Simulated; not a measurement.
# Be2ZnO3: a trial structure relaxed, part 2 of 2

The task: take a trial cell of Be2ZnO3 to zero force and stress.

DFT PBE, scalar-relativistic, plane waves, PAW.

## Step 4: Full relaxation

The end of the coarse run is made exact in the group found at a tolerance of 0.06 Å and reduced to its primitive cell.

The input, input.yaml:

```yaml
crystal:
  lattice:
    - [-1.4057339021, 1.4057339021, 5.9619283111]
    - [1.4057339021, -1.4057339021, 5.9619283111]
    - [1.4057339021, 1.4057339021, -5.9619283111]
  atoms:
    - { symbol: Be, position: [0.8178308896, 0.8178308896, 0.0] }
    - { symbol: Be, position: [0.1821691104, 0.1821691104, 0.0] }
    - { symbol: Zn, position: [0.5, 0.5, 0.0] }
    - { symbol: O, position: [0.0, 0.0, 0.0] }
    - { symbol: O, position: [0.6801343706, 0.6801343706, 0.0] }
    - { symbol: O, position: [0.3198656294, 0.3198656294, 0.0] }
basis:
  ecutwfc: 420
kpoints:
  mp_grid: { grid: [14, 14, 14] }
hamiltonian:
  xc: pbe
scf:
  occupations: { method: gaussian, width: 0.02 }
output:
  forces: true
  stress: true
  eigenvalues: true
relax:
  adjacent_minimum: "off"
  f_tol: 0.01
  max_steps: 80
  cell: { stress_tol: 0.05 }
```

Run with:

```bash
dft run input.yaml --threads 1 --pin off --max-ram 2560MiB --backend cpu --events-out ev --progress --plain --runs-dir out
```

Standard output:

```text
Warning: RAYON_NUM_THREADS=1 ignored (pool sized by the plan → 1); use --threads N
basis.fft_grid_basis auto: the FFT boxes are laid along the combinations [[1, 0, 1], [0, 1, 1], [0, 0, 1]] of the cell's own vectors, 2.811, 2.811 and 6.285 Å long. The dense box has 20×20×45 points. Along the cell's own vectors, as sized, it would have 45×45×45, 5.06 times as many. Of the 16 symmetry operations that the crystal satisfies within crystal.symmetry.tolerance (time reversal apart; of a slab, those that keep its plane) the dense box along the cell's own vectors carries 16, and the one as laid loses 12 of those. basis.fft_grid_basis: typed keeps the cell's own vectors: state it where this run's energies or levels are differenced outside the engine with another run's, or held beside a run that keeps those vectors.
[... 10 set-up lines as earlier in the session ...]
Crystal: 6 atoms, lattice volume = 47.125 Å³
Basis set: ecut = 420 eV, 951 PW (Γ), FFT grids on a1+a3, a2+a3, a3, exchange–correlation on 40×40×90 points (8 copies of the dense FFT grid, shifted against one another)
Bands: 23, of which v1, the nominal top of the filled ones, is band 17 counted from 1 (16 counted from 0)
[... 1 set-up line as earlier in the session ...]
Space group: I4/mmm (ITA 139), of the structure as read, at distance tolerance 3.6e-5 Å
k-points: 244 of 2744
[... 10 set-up lines as earlier in the session ...]
SCF iter   1: F=—  HF=-5209.777721 eV  |F-HF|=—  |Δ(HF+E_count)|=         —  Δρ=3.14e-3  dr2=8.55e-3  ethr=1.77e-3  ⟨swp⟩=5.9  Hψ=28046  notcnv=0  defer=2
preconditioner: auto → none  [insulator: Δε(μ)=2.546 eV  Ē_g=15.148 eV  σ=0.020 eV  W_gap=1.00  n_scr=12 (ndim 8)  ℏωp=31.5 eV  f_vac=0.000  D(μ)=0.00/eV (n_scr^D=0)  ε∞_Penn≈5.3]
SCF iter   2: F=—  HF=-5209.776691 eV  |F-HF|=—  |Δ(HF+E_count)|=   1.03e-3  Δρ=1.27e-3  dr2=9.74e-4  ethr=2.51e-5  ⟨swp⟩=2.1  Hψ=11565  notcnv=0  defer=363
SCF iter   3: F=—  HF=-5209.776309 eV  |F-HF|=—  |Δ(HF+E_count)|=   3.81e-4  Δρ=7.85e-4  dr2=2.46e-4  ethr=2.87e-6  ⟨swp⟩=2.0  Hψ=9219  notcnv=0  defer=363
SCF iter   4: F=—  HF=-5209.776191 eV  |F-HF|=—  |Δ(HF+E_count)|=   1.18e-4  Δρ=2.27e-4  dr2=1.11e-5  ethr=7.24e-7  ⟨swp⟩=2.0  Hψ=8507  notcnv=0  defer=363
SCF iter   5: F=—  HF=-5209.776196 eV  |F-HF|=—  |Δ(HF+E_count)|=   5.33e-6  Δρ=5.70e-5  dr2=5.97e-7  ethr=3.26e-8  ⟨swp⟩=2.0  Hψ=8623  notcnv=0  defer=363
SCF iter   6: F=-5209.776197 eV  HF=-5209.776197 eV  |F-HF|=9.10e-9  |Δ(HF+E_count)|=   1.04e-7  Δρ=1.16e-5  dr2=2.68e-8  ethr=2.94e-10  ⟨swp⟩=7.6  Hψ=25470  notcnv=0
SCF 1 converged in 6 iterations: F = -5209.776197 eV  dr2 = 2.68e-8
relax step   1: F+E_penalty+E_count = -5209.77619657 eV  Δ(F+E_penalty+E_count) = +0.000e0 eV  max|allowed force component| = 4.389e-3 eV/Å  Δτ_max = 0.0000 Å  P = +0.019 GPa  Ω = 47.125 Å³  (6 SCF iters, dr2 threshold 1.00e-7 eV, accepted)
[... 1 set-up line as earlier in the session ...]
Initial wavefunctions: pseudopotential atomic-orbital guess (no wavefunctions were taken with the density)
iter 1 solved again at ethr=1.64e-7 eV; its pass at ethr=3.10e-3 eV (dr2=5.58e-5 eV) is discarded
SCF iter   1: F=—  HF=-5209.776186 eV  |F-HF|=—  |Δ(HF+E_count)|=         —  Δρ=1.28e-5  dr2=4.17e-8  ethr=1.64e-7  ⟨swp⟩=2.9  Hψ=41380  notcnv=0
preconditioner: auto → none  [insulator: Δε(μ)=2.447 eV  Ē_g=15.108 eV  σ=0.020 eV  W_gap=1.00  n_scr=12 (ndim 8)  ℏωp=31.5 eV  f_vac=0.000  D(μ)=0.00/eV (n_scr^D=0)  ε∞_Penn≈5.4]
SCF iter   2: F=—  HF=-5209.776197 eV  |F-HF|=—  |Δ(HF+E_count)|=   1.08e-5  Δρ=7.17e-6  dr2=1.10e-8  ethr=1.23e-10  ⟨swp⟩=2.3  Hψ=9877  notcnv=0
SCF iter   3: F=—  HF=-5209.776197 eV  |F-HF|=—  |Δ(HF+E_count)|=   3.33e-9  Δρ=3.09e-6  dr2=1.70e-9  ethr=3.22e-11  ⟨swp⟩=2.0  Hψ=8828  notcnv=0
SCF iter   4: F=—  HF=-5209.776197 eV  |F-HF|=—  |Δ(HF+E_count)|=   1.51e-9  Δρ=1.02e-6  dr2=2.49e-10  ethr=5.01e-12  ⟨swp⟩=2.0  Hψ=8975  notcnv=0
iter 5 did not close the SCF: its close was put off for the readings that it lacked (scf_convergence_deferred on its scf_iter line)
SCF iter   5: F=-5209.776197 eV  HF=-5209.776197 eV  |F-HF|=1.64e-11  |Δ(HF+E_count)|=  1.00e-11  Δρ=2.26e-7  dr2=1.90e-11  ethr=1.00e-12  ⟨swp⟩=2.0  Hψ=8929  notcnv=0
SCF iter   6: F=-5209.776197 eV  HF=-5209.776197 eV  |F-HF|=9.09e-13  |Δ(HF+E_count)|=  2.73e-12  Δρ=5.97e-8  dr2=1.01e-12  ethr=1.00e-12  ⟨swp⟩=3.0  Hψ=18220  notcnv=0
SCF 2 converged in 6 iterations: F = -5209.776197 eV  dr2 = 1.01e-12
relax step   2: F+E_penalty+E_count = -5209.77619658 eV  Δ(F+E_penalty+E_count) = -5.141e-9 eV  max|allowed force component| = 4.430e-3 eV/Å  Δτ_max = 0.0000 Å  P = +0.019 GPa  Ω = 47.125 Å³  stress off target by 2.77e-2 GPa  SCF on the basis re-selected at this cell (its energy is not comparable with the rows above)  (6 SCF iters)
basis re-selected at this cell: Δ(F+E_penalty+E_count) = -5.141e-9 eV, ΔP = +0.000 GPa vs the last step (what re-selecting the basis moved, of the pressure what is left beyond the Pulay correction that the steps carried, after the strain that the cell walked since its last selection, with what the two solves' SCF thresholds leave and, on support functions, any second-order correction that the steps lacked; it is no measure of the basis error at this ecutwfc). This SCF's stress stands 2.77e-2 GPa from its target on what of the cell is left free (relax.cell.stress_tol is 5.00e-2 GPa) and its largest allowed force component is 4.43e-3 eV/Å (relax.f_tol is 1.00e-2 eV/Å): within both
SCF converged after 6 iterations
Free energy (F): -5209.776197 eV
Harris-Foulkes:  -5209.776197 eV  (|F-HF|=9.09e-13)
Internal energy: -5209.776197 eV  (E = F + TS)
E sigma→0 (E₀):  -5209.776197 eV
Fermi energy:    11.007970 eV
--- Per-component energies (eV) ---
  E_band       = 86.171724
  E_kinetic    = 699.669680
  E_local      = -2788.335166  (includes V_loc(G=0)·N_el)
  E_nonlocal   = 774.371988
  E_hartree    = 1147.518566
  E_xc         = -397.856810
  E_vxc        = -376.287970  (∫ρ·V_xc dr)
  E_paw        = -2428.008746  (= ΣΔE_a)
  E_vpaw       = -518.291038  (= ΣTr[D̂ρ^β])
  E_aug_tail   = 0.007065  (compensation charges beyond the density's cutoff)
  E_ewald      = -2217.142773
  E_smearing   = -0.000000  (= −TS)
  E_closure    = -0.000000  (closes the sum)
  Σ components = -5209.776197   (vs F -5209.776197, Δ=0.00e0)
--- Forces (eV/Å), atoms counted from 1 ---
  atom   1  Be    -0.00000000     0.00000000     0.00024751
  atom   2  Be     0.00000000     0.00000000    -0.00024751
  atom   3  Zn     0.00000000     0.00000000     0.00000000
  atom   4  O     -0.00000000    -0.00000000     0.00000000
  atom   5  O      0.00000000     0.00000000    -0.00442977
  atom   6  O      0.00000000    -0.00000000     0.00442977
  max |Σ_I F_I| component: 1.08e-18 eV/Å
--- Stress (GPa, compression-positive) ---
        0.027662       0.000000      -0.000000
        0.000000       0.027662      -0.000000
        0.000000      -0.000000       0.002331
  P = ⅓ Tr σ = 0.0192 GPa (0.192 kbar)
--- Band table (eV; the first three rows and the last of 244) ---
  k-point 0: bands = ["-10.8514", "-9.4044", "-8.6773", "2.3168", "3.5717", "3.9306", "4.4557", "4.4557", "4.7630", "5.6725", "5.6725", "5.7984", "6.4873", "6.4873", "7.2644", "7.7036", "7.7036", "12.2313", "15.3797", "16.4465", "19.8560", "19.9738", "21.2567"]
  k-point 1: bands = ["-10.7590", "-9.3357", "-8.6652", "2.3643", "3.2714", "3.8725", "4.3333", "4.3855", "4.7430", "5.5002", "5.5283", "5.7845", "6.4434", "6.9734", "7.2539", "7.4106", "7.6185", "12.7474", "15.7240", "16.4650", "19.8769", "19.9358", "20.4498"]
  k-point 2: bands = ["-10.4908", "-9.1494", "-8.6315", "2.4752", "2.9092", "3.4877", "3.7337", "4.1175", "4.9138", "5.1380", "5.4365", "6.2587", "6.2756", "6.4734", "7.1837", "7.3982", "7.7053", "13.9136", "16.5308", "16.6610", "19.0168", "19.9507", "19.9728"]
  k-point 243: bands = ["-10.6456", "-9.9385", "-8.3158", "2.1310", "3.7620", "3.9305", "4.5810", "4.5810", "4.7630", "5.3063", "5.3063", "6.1966", "6.5571", "6.8895", "6.8895", "7.5517", "7.5517", "13.3254", "14.9383", "15.3607", "19.7560", "21.7417", "22.1646"]
--- Relaxed structure (1 steps of the walk, 1 accepted, 1 SCFs on fresh bases) ---
  F+E_penalty+E_count = -5209.77619658 eV   max|allowed force component| = 4.430e-3 eV/Å   (the final SCF, on the basis selected at the relaxed cell)
  cell:  # Å, volume = 47.1252 Å³
    - [-1.4057339021, 1.4057339021, 5.9619283111]
    - [1.4057339021, -1.4057339021, 5.9619283111]
    - [1.4057339021, 1.4057339021, -5.9619283111]
  atoms:
    - { symbol: Be, position: [0.8178308896, 0.8178308896, 0.0] }
    - { symbol: Be, position: [0.1821691104, 0.1821691104, 0.0] }
    - { symbol: Zn, position: [0.5, 0.5, 0.0] }
    - { symbol: O, position: [0.0, 0.0, 0.0] }
    - { symbol: O, position: [0.6801343706, 0.6801343706, 0.0] }
    - { symbol: O, position: [0.3198656294, 0.3198656294, 0.0] }
```

It took 27 s on 1 thread of Arm Neoverse V2, shared host; peak memory 0.49 GiB.

The steps of the relaxation:

| step | E - E(step 1) (eV/cell) | largest force component (eV/Å) | pressure (GPa) | volume (Å³) |
| --- | --- | --- | --- | --- |
| 1 | 0.0000 | 0.0044 | 0.02 | 47.13 |
| 2 | 0.0000 | 0.0044 | 0.02 | 47.13 |

Step 1 is the start. Step 2 repeats the geometry before it on a plane-wave basis chosen anew for that cell, so its energy need not be comparable with the rows above.

Lengths and angles in the start's conventional setting:

|  | before | after | change |
| --- | --- | --- | --- |
| a (Å) | 2.811 | 2.811 | 0.0 % |
| b (Å) | 2.811 | 2.811 | 0.0 % |
| c (Å) | 11.924 | 11.924 | 0.0 % |
| volume (Å³/atom) | 7.85 | 7.85 | 0.0 % |
| shortest distance (Å) | 1.642 | 1.642 | 0.0 % |
| space group (0.01 Å) | I4/mmm | I4/mmm | same |

The run keeps the 16 symmetry operations of the start, so it could not have lowered the symmetry.

## Step 5: Variant: occupations.method methfessel_paxton, occupations.width 0.2

Changes to input.yaml since step 4:

```diff
@@ -19,7 +19,7 @@
 scf:
-  occupations: { method: gaussian, width: 0.02 }
+  occupations: { method: methfessel_paxton, width: 0.2 }
 output:
   forces: true
+  eigenvalues: true
   stress: true
-  eigenvalues: true
 relax:
```

Run with:

```bash
dft run input.yaml --threads 1 --pin off --max-ram 2560MiB --backend cpu --events-out ev --progress --plain --runs-dir out
```

Standard output:

```text
Warning: RAYON_NUM_THREADS=1 ignored (pool sized by the plan → 1); use --threads N
The last accepted step is kept in <dir> (removed where the run ends without a failure and the disk answers)
basis.fft_grid_basis auto: the FFT boxes are laid along the combinations [[1, 0, 1], [0, 1, 1], [0, 0, 1]] of the cell's own vectors, 2.811, 2.811 and 6.285 Å long. The dense box has 20×20×45 points. Along the cell's own vectors, as sized, it would have 45×45×45, 5.06 times as many. Of the 16 symmetry operations that the crystal satisfies within crystal.symmetry.tolerance (time reversal apart; of a slab, those that keep its plane) the dense box along the cell's own vectors carries 16, and the one as laid loses 12 of those. basis.fft_grid_basis: typed keeps the cell's own vectors: state it where this run's energies or levels are differenced outside the engine with another run's, or held beside a run that keeps those vectors.
[... 10 set-up lines as earlier in the session ...]
Crystal: 6 atoms, lattice volume = 47.125 Å³
Basis set: ecut = 420 eV, 951 PW (Γ), FFT grids on a1+a3, a2+a3, a3, exchange–correlation on 40×40×90 points (8 copies of the dense FFT grid, shifted against one another)
Bands: 23, of which v1, the nominal top of the filled ones, is band 17 counted from 1 (16 counted from 0)
[... 2 set-up lines as earlier in the session ...]
k-points: 244 of 2744
[... 10 set-up lines as earlier in the session ...]
SCF iter   1: F=—  HF=-5209.777715 eV  |F-HF|=—  |Δ(HF+E_count)|=         —  Δρ=3.13e-3  dr2=8.48e-3  ethr=1.77e-3  ⟨swp⟩=5.2  Hψ=26696  notcnv=0
preconditioner: auto → none  [insulator: Δε(μ)=2.546 eV  Ē_g=15.148 eV  σ=0.200 eV  W_gap=1.00  n_scr=12 (ndim 8)  ℏωp=31.5 eV  f_vac=0.000  D(μ)=-0.00/eV (n_scr^D=0)  ε∞_Penn≈5.3]
SCF iter   2: F=—  HF=-5209.776702 eV  |F-HF|=—  |Δ(HF+E_count)|=   1.01e-3  S|Δr|=    0.00e0  Δρ=1.30e-3  dr2=1.02e-3  ethr=2.50e-5  ⟨swp⟩=2.1  Hψ=10401  notcnv=0
SCF iter   3: F=—  HF=-5209.776309 eV  |F-HF|=—  |Δ(HF+E_count)|=   3.93e-4  S|Δr|=    0.00e0  Δρ=7.80e-4  dr2=2.49e-4  ethr=2.99e-6  ⟨swp⟩=2.0  Hψ=8561  notcnv=0
SCF iter   4: F=—  HF=-5209.776190 eV  |F-HF|=—  |Δ(HF+E_count)|=   1.18e-4  S|Δr|=    0.00e0  Δρ=2.34e-4  dr2=1.16e-5  ethr=7.32e-7  ⟨swp⟩=2.0  Hψ=8389  notcnv=0
SCF iter   5: F=—  HF=-5209.776196 eV  |F-HF|=—  |Δ(HF+E_count)|=   6.07e-6  S|Δr|=    0.00e0  Δρ=6.08e-5  dr2=6.79e-7  ethr=3.42e-8  ⟨swp⟩=2.0  Hψ=8632  notcnv=0
SCF iter   6: F=-5209.776197 eV  HF=-5209.776197 eV  |F-HF|=9.52e-9  |Δ(HF+E_count)|=   1.01e-7  S|Δr|=    0.00e0  Δρ=1.23e-5  dr2=3.01e-8  ethr=2.94e-10  ⟨swp⟩=7.6  Hψ=26177  notcnv=0
SCF 1 converged in 6 iterations: F = -5209.776197 eV  dr2 = 3.01e-8
relax step   1: F+E_penalty+E_count = -5209.77619657 eV  Δ(F+E_penalty+E_count) = +0.000e0 eV  max|allowed force component| = 4.392e-3 eV/Å  Δτ_max = 0.0000 Å  P = +0.019 GPa  Ω = 47.125 Å³  (6 SCF iters, dr2 threshold 1.00e-7 eV, accepted)
[... 2 set-up lines as earlier in the session ...]
iter 1 solved again at ethr=2.35e-7 eV; its pass at ethr=3.10e-3 eV (dr2=8.00e-5 eV) is discarded
SCF iter   1: F=—  HF=-5209.776186 eV  |F-HF|=—  |Δ(HF+E_count)|=         —  Δρ=1.35e-5  dr2=4.59e-8  ethr=2.35e-7  ⟨swp⟩=2.9  Hψ=40116  notcnv=0
eigensolver tolerance schedule: the retry pair's looser diagonalisation over-reported the residual by 1740.97 of it (diagonalisation noise at 0.15 of the residual, at the tolerance the schedule requests for it); recorded, not acted on — ethr = c·dr2/N_el stays at c = 1.0e-1
preconditioner: auto → none  [insulator: Δε(μ)=2.447 eV  Ē_g=15.108 eV  σ=0.200 eV  W_gap=1.00  n_scr=12 (ndim 8)  ℏωp=31.5 eV  f_vac=0.000  D(μ)=-0.00/eV (n_scr^D=0)  ε∞_Penn≈5.4]
SCF iter   2: F=—  HF=-5209.776197 eV  |F-HF|=—  |Δ(HF+E_count)|=   1.08e-5  S|Δr|=    0.00e0  Δρ=7.42e-6  dr2=1.15e-8  ethr=1.35e-10  ⟨swp⟩=2.2  Hψ=9861  notcnv=0
SCF iter   3: F=—  HF=-5209.776197 eV  |F-HF|=—  |Δ(HF+E_count)|=   3.57e-9  S|Δr|=    0.00e0  Δρ=3.25e-6  dr2=1.85e-9  ethr=3.38e-11  ⟨swp⟩=2.0  Hψ=8762  notcnv=0
SCF iter   4: F=—  HF=-5209.776197 eV  |F-HF|=—  |Δ(HF+E_count)|=   1.78e-9  S|Δr|=    0.00e0  Δρ=1.09e-6  dr2=2.94e-10  ethr=5.45e-12  ⟨swp⟩=2.0  Hψ=8980  notcnv=0
SCF iter   5: F=-5209.776197 eV  HF=-5209.776197 eV  |F-HF|=1.82e-11  |Δ(HF+E_count)|=  2.91e-11  S|Δr|=    0.00e0  Δρ=2.29e-7  dr2=1.97e-11  ethr=1.00e-12  ⟨swp⟩=4.3  Hψ=18738  notcnv=0
SCF 2 converged in 5 iterations: F = -5209.776197 eV  dr2 = 1.97e-11
relax step   2: F+E_penalty+E_count = -5209.77619658 eV  Δ(F+E_penalty+E_count) = -5.618e-9 eV  max|allowed force component| = 4.428e-3 eV/Å  Δτ_max = 0.0000 Å  P = +0.019 GPa  Ω = 47.125 Å³  stress off target by 2.77e-2 GPa  SCF on the basis re-selected at this cell (its energy is not comparable with the rows above)  (5 SCF iters)
basis re-selected at this cell: Δ(F+E_penalty+E_count) = -5.618e-9 eV, ΔP = +0.000 GPa vs the last step (what re-selecting the basis moved, of the pressure what is left beyond the Pulay correction that the steps carried, after the strain that the cell walked since its last selection, with what the two solves' SCF thresholds leave and, on support functions, any second-order correction that the steps lacked; it is no measure of the basis error at this ecutwfc). This SCF's stress stands 2.77e-2 GPa from its target on what of the cell is left free (relax.cell.stress_tol is 5.00e-2 GPa) and its largest allowed force component is 4.43e-3 eV/Å (relax.f_tol is 1.00e-2 eV/Å): within both
SCF converged after 5 iterations
Stability not checked: this state was not tested for a lower state beside it, because cold or Methfessel-Paxton smearing, or corrected tetrahedra, fill the levels in a way that the test cannot read (fill_not_monotonic; see scf.lower_state_search)
Free energy (F): -5209.776197 eV
Harris-Foulkes:  -5209.776197 eV  (|F-HF|=1.82e-11)
Internal energy: -5209.776197 eV  (E = F + TS)
E sigma→0 (E₀):  -5209.776197 eV
Fermi energy:    11.034110 eV
Step filling:    the computed levels leave a gap of 2.4472 eV = 12.2 smearing widths at the electron count; against every level under it full and every level over it empty, smearing changes F+E_penalty+E_count by +1.24e-17 meV and its σ→0 estimate by -2.24e-16 meV
--- Per-component energies (eV) ---
  E_band       = 86.171796
  E_kinetic    = 699.669700
  E_local      = -2788.335071  (includes V_loc(G=0)·N_el)
  E_nonlocal   = 774.371974
  E_hartree    = 1147.518476
  E_xc         = -397.856815
  E_vxc        = -376.287977  (∫ρ·V_xc dr)
  E_paw        = -2428.008754  (= ΣΔE_a)
  E_vpaw       = -518.291026  (= ΣTr[D̂ρ^β])
  E_aug_tail   = 0.007065  (compensation charges beyond the density's cutoff)
  E_ewald      = -2217.142773
  E_smearing   = 0.000000  (= −TS)
  E_closure    = -0.000000  (closes the sum)
  Σ components = -5209.776197   (vs F -5209.776197, Δ=0.00e0)
--- Forces (eV/Å), atoms counted from 1 ---
  atom   1  Be     0.00000000    -0.00000000     0.00024719
  atom   2  Be     0.00000000    -0.00000000    -0.00024719
  atom   3  Zn     0.00000000     0.00000000    -0.00000000
  atom   4  O      0.00000000     0.00000000     0.00000000
  atom   5  O      0.00000000     0.00000000    -0.00442793
  atom   6  O      0.00000000    -0.00000000     0.00442793
  max |Σ_I F_I| component: 1.84e-18 eV/Å
--- Stress (GPa, compression-positive) ---
        0.027657       0.000000      -0.000000
        0.000000       0.027657      -0.000000
        0.000000       0.000000       0.002319
  P = ⅓ Tr σ = 0.0192 GPa (0.192 kbar)
--- Band table (eV; the first three rows and the last of 244) ---
  k-point 0: bands = ["-10.8514", "-9.4044", "-8.6773", "2.3168", "3.5717", "3.9306", "4.4557", "4.4557", "4.7630", "5.6725", "5.6725", "5.7985", "6.4873", "6.4873", "7.2644", "7.7036", "7.7036", "12.2313", "15.3797", "16.4465", "19.8560", "19.9738", "21.2567"]
  k-point 1: bands = ["-10.7590", "-9.3357", "-8.6652", "2.3643", "3.2714", "3.8725", "4.3333", "4.3855", "4.7430", "5.5002", "5.5283", "5.7845", "6.4434", "6.9734", "7.2539", "7.4106", "7.6185", "12.7474", "15.7240", "16.4650", "19.8769", "19.9358", "20.4498"]
  k-point 2: bands = ["-10.4908", "-9.1494", "-8.6315", "2.4752", "2.9092", "3.4877", "3.7337", "4.1175", "4.9138", "5.1380", "5.4365", "6.2587", "6.2756", "6.4734", "7.1837", "7.3982", "7.7053", "13.9136", "16.5308", "16.6610", "19.0168", "19.9507", "19.9728"]
  k-point 243: bands = ["-10.6456", "-9.9385", "-8.3158", "2.1310", "3.7620", "3.9306", "4.5810", "4.5810", "4.7630", "5.3063", "5.3063", "6.1966", "6.5571", "6.8895", "6.8895", "7.5517", "7.5517", "13.3254", "14.9383", "15.3607", "19.7560", "21.7417", "22.1646"]
--- Relaxed structure (1 steps of the walk, 1 accepted, 1 SCFs on fresh bases) ---
  F+E_penalty+E_count = -5209.77619658 eV   max|allowed force component| = 4.428e-3 eV/Å   (the final SCF, on the basis selected at the relaxed cell)
  cell:  # Å, volume = 47.1252 Å³
    - [-1.4057339021, 1.4057339021, 5.9619283111]
    - [1.4057339021, -1.4057339021, 5.9619283111]
    - [1.4057339021, 1.4057339021, -5.9619283111]
  atoms:
    - { symbol: Be, position: [0.8178308896, 0.8178308896, 0.0] }
    - { symbol: Be, position: [0.1821691104, 0.1821691104, 0.0] }
    - { symbol: Zn, position: [0.5, 0.5, 0.0] }
    - { symbol: O, position: [0.0, 0.0, 0.0] }
    - { symbol: O, position: [0.6801343706, 0.6801343706, 0.0] }
    - { symbol: O, position: [0.3198656294, 0.3198656294, 0.0] }
```

Wall time 26 s (1 thread of Arm Neoverse V2, shared host); peak memory 0.48 GiB.

| run | ending | energy change | pressure (GPa) | gap (eV) | force (eV/Å) | cycles | time |
| --- | --- | --- | --- | --- | --- | --- | --- |
| step 4 | converged | 0 | 0.0 | 2.45 | 0.00 | - | 27 s |
| variant | converged | 0.0 meV/atom (σ→0) | 0.0 | 2.45 | 0.00 | 11 | 26 s |

The changed input (smearing) leaves the energy the same to the digits printed.

## Step 6: Summary of results

This closing draws on all 2 parts. Changes of volume or cell count from the first structure of part 1.

```
                                                              quantity                                                                       value
                                symmetry at the end (tolerance 0.02 Å)                                                space group I4/mmm (No. 139)
                                                     conventional cell  a = 2.811 Å, b = 2.811 Å, c = 11.924 Å, α = 90.00°, β = 90.00°, γ = 90.00°
                                                                volume                                                                7.85 Å³/atom
energy over the elements (uncorrected; H, N, O, F and Cl as molecules)                                                               -1.72 eV/atom
                                                       gap on the mesh                                                                     2.45 eV
```

**Reading.** The space group I4/mmm (No. 139) is kept, and the volume per atom shrinks by 16.4 % from the first guess. A negative formation energy is needed for stability but isn't enough; other structures and compounds were not set against it here. No finished test with a distortion of lower symmetry is shown, so the end may be a saddle point.
